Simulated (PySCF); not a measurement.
# C₄H₁₂BPSi: a tour of settings

Which settings matter for C₄H₁₂BPSi (`[SiH3]PBC1CCC1`), and how do bad ones show?

The runs use PySCF 2.14.0, with density-fitted response routines of our own; the level of theory stands in each step. All values are computed, except where a source is named. Atoms count from 0, in the outputs and in this text.

## 1. Starting geometry

19 atoms, charge 0, multiplicity 1; geometry from: GFN2-xTB.

Bonds of the start (Å): Si0–P1 2.22, P1–B2 1.85, B2–C3 1.57, C3–C4 1.56, C4–C5 1.53, C5–C6 1.53, C6–C3 1.55, Si0–H7 1.47, Si0–H8 1.46, Si0–H9 1.46, P1–H10 1.38, B2–H11 1.17, C3–H12 1.09, C4–H13 1.09, C4–H14 1.09, C5–H15 1.09, C5–H16 1.09, C6–H17 1.09, C6–H18 1.09.

## 2. Ultraviolet spectrum: HSE06/def2-SVP

Job settings and geometry (Å):

```
{"job": {"kind": "uv", "xc": "HSE06", "basis": "def2-SVP", "nstates": 1, "ntriplets": 2, "tda": false, "scf": {"level_shift": 0.3, "conv": 1e-08}}, "charge": 0, "multiplicity": 1}
Si     2.955531     0.303443     0.352075
P      2.048040    -1.634574    -0.249838
B      0.293184    -1.276192    -0.704782
C     -0.615460    -0.474582     0.299568
C     -0.743959     1.043757    -0.023021
C     -2.253617     0.957988     0.228658
C     -2.156910    -0.572557     0.215330
H      2.660502     1.422340    -0.550838
H      2.449152     0.612393     1.688690
H      4.398751     0.071769     0.377689
H      2.638768    -1.807209    -1.484922
H     -0.142555    -1.695166    -1.709397
H     -0.291178    -0.587103     1.338566
H     -0.505231     1.272055    -1.060958
H     -0.178068     1.712568     0.622742
H     -2.889086     1.407343    -0.532387
H     -2.538425     1.352747     1.202255
H     -2.643204    -1.090391     1.039911
H     -2.496037    -1.009376    -0.722197
```

Method: TDDFT HSE06/def2-SVP, vertical, gas phase, core orbitals frozen in the response.

The run is started by

```
OMP_NUM_THREADS=1 python probes_run.py task.json out
```

One launch serves the whole session: the jobs run in the order shown.

The log of the run:

```text
final grid: 144360 points
cycle   1  E = -814.5054442763  dE =  4.850e-01  |g| = 2.835e-01  |ddm| = 4.275e+00
cycle   2  E = -814.5350921722  dE = -2.965e-02  |g| = 1.041e-01  |ddm| = 5.448e-01
cycle   3  E = -814.5386267639  dE = -3.535e-03  |g| = 2.915e-02  |ddm| = 1.658e-01
cycle   4  E = -814.5389392848  dE = -3.125e-04  |g| = 1.148e-02  |ddm| = 6.382e-02
cycle   5  E = -814.5389998650  dE = -6.058e-05  |g| = 3.072e-03  |ddm| = 2.488e-02
cycle   6  E = -814.5390075438  dE = -7.679e-06  |g| = 1.294e-03  |ddm| = 1.088e-02
cycle   7  E = -814.5390091404  dE = -1.597e-06  |g| = 6.063e-04  |ddm| = 4.793e-03
cycle   8  E = -814.5390095302  dE = -3.898e-07  |g| = 2.862e-04  |ddm| = 2.263e-03
cycle   9  E = -814.5390096346  dE = -1.044e-07  |g| = 1.602e-04  |ddm| = 1.128e-03
cycle  10  E = -814.5390096810  dE = -4.646e-08  |g| = 8.756e-05  |ddm| = 5.443e-04
cycle  11  E = -814.5390096918  dE = -1.080e-08  |g| = 5.305e-05  |ddm| = 2.921e-04
cycle  12  E = -814.5390096956  dE = -3.770e-09  |g| = 3.074e-05  |ddm| = 1.618e-04
level shift removed, Fock matrix diagonalised once more
converged SCF energy = -814.5390096956

Static polarisability (au): isotropic 102.295, principal 81.013 99.640 126.232

Singlet excitations
state   eV       nm        f      main configurations
  1   4.7130    263.1   0.06345   H->L 0.86, H-1->L 0.10

Triplet excitations (Tamm-Dancoff, eV): 3.7209 4.7441
```

Wall time 56 s (1 thread of Intel Xeon Platinum 8488C, shared host); peak memory 0.86 GiB.

The orbitals next to the gap, with their largest atomic shares:

```csv
orbital,eV,atoms
HOMO−3,-8.30,"C6 20 %, C4 20 %, C5 17 %"
HOMO−2,-8.04,"C3 14 %, B2 13 %, P1 12 %"
HOMO−1,-7.59,"C3 23 %, B2 16 %, C5 13 %"
HOMO,-6.72,"P1 68 %, B2 14 %, H7 4 %"
LUMO,-1.68,"B2 64 %, P1 12 %, Si0 9 %"
LUMO+1,0.47,"Si0 45 %, P1 18 %, H9 9 %"
LUMO+2,0.77,"Si0 33 %, P1 30 %, H10 14 %"
```

With each of the 1 states as a Gaussian band of 0.4 eV half-width at 1/e, the curve within the window shown has maxima at 263 nm (ε 2,600) L/(mol cm). Beyond the last state computed it falls off for lack of states. The curve at chosen wavelengths:

| nm | ε (L/mol/cm) |
| --- | --- |
| 247 | 1464 |
| 249 | 1685 |
| 251 | 1897 |
| 253 | 2092 |
| 256 | 2334 |
| 258 | 2452 |
| 260 | 2530 |
| 262 | 2566 |
| 264 | 2561 |
| 266 | 2516 |
| 269 | 2384 |
| 271 | 2259 |
| 273 | 2113 |
| 275 | 1951 |
| 277 | 1780 |
| 279 | 1605 |
| 282 | 1347 |
| 284 | 1182 |
| 286 | 1028 |
| 288 | 885 |
| 290 | 756 |
| 292 | 640 |
| 295 | 490 |
| 297 | 407 |
| 299 | 335 |
| 301 | 274 |

Leading natural transition orbitals of singlet state 1: the hole lies on P1 44 %; B2 19 %; C3, C6 about 6 % each; the particle on B2 48 %; H11 12 %; P1 10 %.

Further results of this job:

```csv
property,computed
dipole moment (D),1.03
polarisability (Å³),15.16
HOMO–LUMO gap (eV),5.05
−ε(HOMO) (eV),6.72
```

Orbitals, density, ELF and potential are computed afterwards from the orbital file.

Frontier orbitals at HSE06/def2-SVP, with the share of their density that lies nearest to each atom:

```csv
orbital,energy (eV),lies on
HOMO,-6.72,"P1 59 %; B2 13 %; H7, H10 about 7 % each"
LUMO,-1.68,B2 48 %; H11 12 %; P1 11 %
```

ELF in a plane through or near 6 of the atoms.

Ten even steps from '0' (0.00) to '9' (1.00):
```
0000000000000000000000000000
0000000000000000000000000000
0000000000000000000000000000
0000000000000000000000000000
0000000001000163001310000000
0000110146400698008991000000
0003774368710698019994000000
0019999115710155239992000000
0029999271300034237850000000
0009999113400366238510000000
0006885589621513755510000000
0000000572375873933520000000
0000001526284496557510000000
0000001662294032048510000000
0000001576673220015310000000
0000000234321120000000000000
0000000011100000000000000000
0000000000000000000000000000
0000000000000000000000000000
0000000000000000000000000000
```
The map spans 13.9 Å across and 9.8 Å up, centred on the molecule. Atoms in the plane (x, y in Å): Si0 (-2.9, 0.7), P1 (-2.2, -1.4), C3 (0.6, -0.4), C6 (2.1, -0.7), H9 (-4.4, 0.7), H16 (2.7, 1.5).

On the surface of density 0.002 e/bohr³ the electrostatic potential runs from -0.70 V near P1 to 0.91 V near H9.

## 3. Shielding tensors: B3LYP/pcSseg-1 in dimethylsulfoxide

Settings changed since step 2:

```diff
@@ -1,2 +1,2 @@
-{"job": {"kind": "uv", "xc": "HSE06", "basis": "def2-SVP", "nstates": 1, "ntriplets": 2, "tda": false, "scf": {"level_shift": 0.3, "conv": 1e-08}}, "charge": 0, "multiplicity": 1}
+{"job": {"kind": "nmr", "xc": "B3LYP", "basis": "pcSseg-1", "solvent": "dimethylsulfoxide", "pop": false, "grid": 1, "scf": {"conv": 1e-11}}, "charge": 0, "multiplicity": 1}
 Si     2.955531     0.303443     0.352075
```

With the program's defaults for keys left out, this is: GIAO B3LYP/pcSseg-1 NMR shielding, non-relativistic, IEF-PCM dimethylsulfoxide.

The log of the run:

```text
final grid: 68392 points
cycle   1  E = -815.2597845102  dE =  5.302e-01  |g| = 4.102e-01  |ddm| = 3.896e+00
cycle   2  E = -815.2371803275  dE =  2.260e-02  |g| = 5.136e-01  |ddm| = 9.582e-01
cycle   3  E = -815.3093074902  dE = -7.213e-02  |g| = 5.356e-02  |ddm| = 5.645e-01
cycle   4  E = -815.3099118588  dE = -6.044e-04  |g| = 1.871e-02  |ddm| = 7.198e-02
cycle   5  E = -815.3100019902  dE = -9.013e-05  |g| = 4.998e-03  |ddm| = 2.597e-02
cycle   6  E = -815.3100084429  dE = -6.453e-06  |g| = 1.192e-03  |ddm| = 5.609e-03
cycle   7  E = -815.3100087753  dE = -3.324e-07  |g| = 2.371e-04  |ddm| = 1.265e-03
cycle   8  E = -815.3100087907  dE = -1.538e-08  |g| = 5.194e-05  |ddm| = 3.111e-04
cycle   9  E = -815.3100087913  dE = -6.432e-10  |g| = 2.493e-05  |ddm| = 7.946e-05
cycle  10  E = -815.3100087915  dE = -1.783e-10  |g| = 3.882e-06  |ddm| = 2.997e-05
cycle  11  E = -815.3100087915  dE = -2.046e-12  |g| = 1.763e-06  |ddm| = 6.391e-06
converged SCF energy = -815.3100087915

GIAO shielding tensors (ppm)
atom      isotropic    diamagn.    paramagn.     s11        s22        s33       span
  0 Si     425.393     879.909    -454.516    402.895    421.945    451.339     48.444
  1 P      512.524     970.914    -458.390    404.427    507.556    625.588    221.161
  2 B        6.888     194.973    -188.086    -82.545    -14.875    118.083    200.627
  3 C      146.393     250.623    -104.231    115.006    153.566    170.606     55.600
  4 C      158.497     248.655     -90.158    136.343    157.002    182.146     45.803
  5 C      160.319     251.576     -91.257    147.667    157.844    175.446     27.779
  6 C      150.750     250.289     -99.540    137.330    142.468    172.451     35.121
  7 H       27.765      30.358      -2.594     24.070     26.682     32.542      8.472
  8 H       27.651      30.619      -2.969     24.503     26.436     32.012      7.509
  9 H       27.887      28.583      -0.696     24.175     25.640     33.846      9.670
 10 H       29.467      31.324      -1.857     24.223     26.595     37.583     13.360
 11 H       23.457      31.842      -8.385     16.070     26.454     27.846     11.776
 12 H       28.740      34.625      -5.885     24.928     28.833     32.460      7.531
 13 H       29.821      33.001      -3.180     26.754     29.668     33.040      6.286
 14 H       29.713      32.876      -3.164     25.612     28.672     34.853      9.241
 15 H       29.798      29.745       0.053     26.376     26.879     36.140      9.764
 16 H       29.532      30.548      -1.016     26.722     27.484     34.389      7.666
 17 H       29.549      30.262      -0.713     26.526     26.883     35.238      8.711
 18 H       29.468      31.348      -1.880     26.922     27.664     33.816      6.894
```

Run time: 26 s. Hardware: 1 thread of Intel Xeon Platinum 8488C, shared host; peak memory 1.1 GiB.

Shifts follow as δ = σ(reference) − σ, with reference shieldings (ppm) from runs at the same level and on the same kind of geometry: 1H TMS 31.81, 13C TMS 182.8, 29Si TMS 334.2. The references are single molecules in the same continuum. Atoms listed in one row are averaged.

```csv
atoms,environment,σ (ppm),δ (ppm)
C3,sp3 CH bonded to B,146.4,36.4
"C4, C6",sp3 CH2 in a ring,154.6,28.2
C5,sp3 CH2 in a ring,160.3,22.5
H11,"hydrogen on a boron bonded to C, P",23.46,8.35
"H7, H8, H9",hydrogen on a silicon bonded to P,27.77,4.04
H12,hydrogen on an sp3 CH bonded to B,28.74,3.07
H10,"hydrogen on a phosphorus bonded to B, Si",29.47,2.34
H16,hydrogen on an sp3 CH2 in a ring,29.53,2.28
"H14, H17",hydrogen on an sp3 CH2 in a ring,29.63,2.18
"H13, H18",hydrogen on an sp3 CH2 in a ring,29.64,2.16
H15,hydrogen on an sp3 CH2 in a ring,29.80,2.01
Si0,"silicon bonded to P, 3 H",425.4,-91.2
P1,"phosphorus bonded to B, Si, H",512.5,–
B2,"boron bonded to C, P, H",6.9,–
```

Ring of atoms C3, C4, C5, C6: NICS(0) 1.6, NICS(1) 0.6, NICS(1)zz 5.6 ppm (means of both faces). The ring holds saturated atoms, so no π current runs round it: these values come from its σ bonds, any local π bonds and neighbouring rings, and say nothing of aromaticity.

(Continued in part 2 of 2.)
